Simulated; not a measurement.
# TaCuN2: the cost of one run

Method: DFT LDA without U, plane waves, PAW, no spin–orbit coupling unless a run says so.

### Step 1. The starting structure

It takes space group R-3m (No. 166, trigonal). Conventional cell: a = 3.136 Å, b = 3.136 Å, c = 17.438 Å, α = 90.00°, β = 90.00°, γ = 120.00°. Around Ta (site symmetry -3m) lie 6 N at 1.99 Å. Around Cu (site symmetry -3m) lie 2 N at 2.08 Å. Around N (site symmetry 3m) lie 3 Ta at 1.99 Å and 1 Cu at 2.08 Å.

Structure file:

```xyz
8
Lattice="1.5680 0.9053 5.8127 -1.5680 0.9053 5.8127 0.0000 -3.6211 11.6253" Properties=species:S:1:pos:R:3 pbc="T T T"
Ta    0.0000    0.0000    8.7190
Cu    0.0000    0.0000    0.0000
N     0.0000    0.0000    2.0751
N     0.0000    0.0000   15.3629
Ta    0.0000   -1.8106   14.5317
Cu    0.0000   -1.8106    5.8127
N     0.0000   -1.8106    7.8878
N     0.0000   -1.8106   21.1756
```

Magnetic order typed: antiferromagnetic, doubled cell 0 0 1/2.

### Step 2. From atoms, symmetry kept, no search

input.yaml

```yaml
crystal:
  lattice:
    - [1.56800068, 0.90528562, 5.81266905]
    - [-1.56800068, 0.90528562, 5.81266905]
    - [0.0, -3.62114246, 11.6253381]
  atoms:
    - { symbol: Ta, position: [0.5, 0.5, 0.25], spin: 1.0 }
    - { symbol: Cu, position: [0.0, 0.0, 0.0], spin: 1.0 }
    - { symbol: "N", position: [0.119, 0.119, 0.0595] }
    - { symbol: "N", position: [0.881, 0.881, 0.4405] }
    - { symbol: Ta, position: [0.5, 0.5, 0.75], spin: -1.0 }
    - { symbol: Cu, position: [0.0, 0.0, 0.5], spin: -1.0 }
    - { symbol: "N", position: [0.119, 0.119, 0.5595] }
    - { symbol: "N", position: [0.881, 0.881, 0.9405] }
basis:
  ecutwfc: 420
  ecutrho_ratio: 4
kpoints:
  mp_grid: { grid: [7, 7, 4] }
hamiltonian:
  xc: lda
scf:
  occupations: { method: gaussian, width: 0.05 }
  lower_state_search: "off"
  max_iter: 150
output:
  forces: true
  stress: true
  eigenvalues: true
  populations: true
  hubbard:
    sites:
      - { site: 0, l: d }
      - { site: 1, l: d }
      - { site: 4, l: d }
      - { site: 5, l: d }
magnetization:
  spin_polarized: true
```

On the command line:

```bash
> dft run input.yaml --threads 4 --pin off --max-ram 6144MiB --backend cpu --events-out ev --progress --plain --runs-dir out
```

What time and memory should one allow on 4 threads of Arm Neoverse V2, shared host?

About 16 s, with a peak of 0.67 GiB.
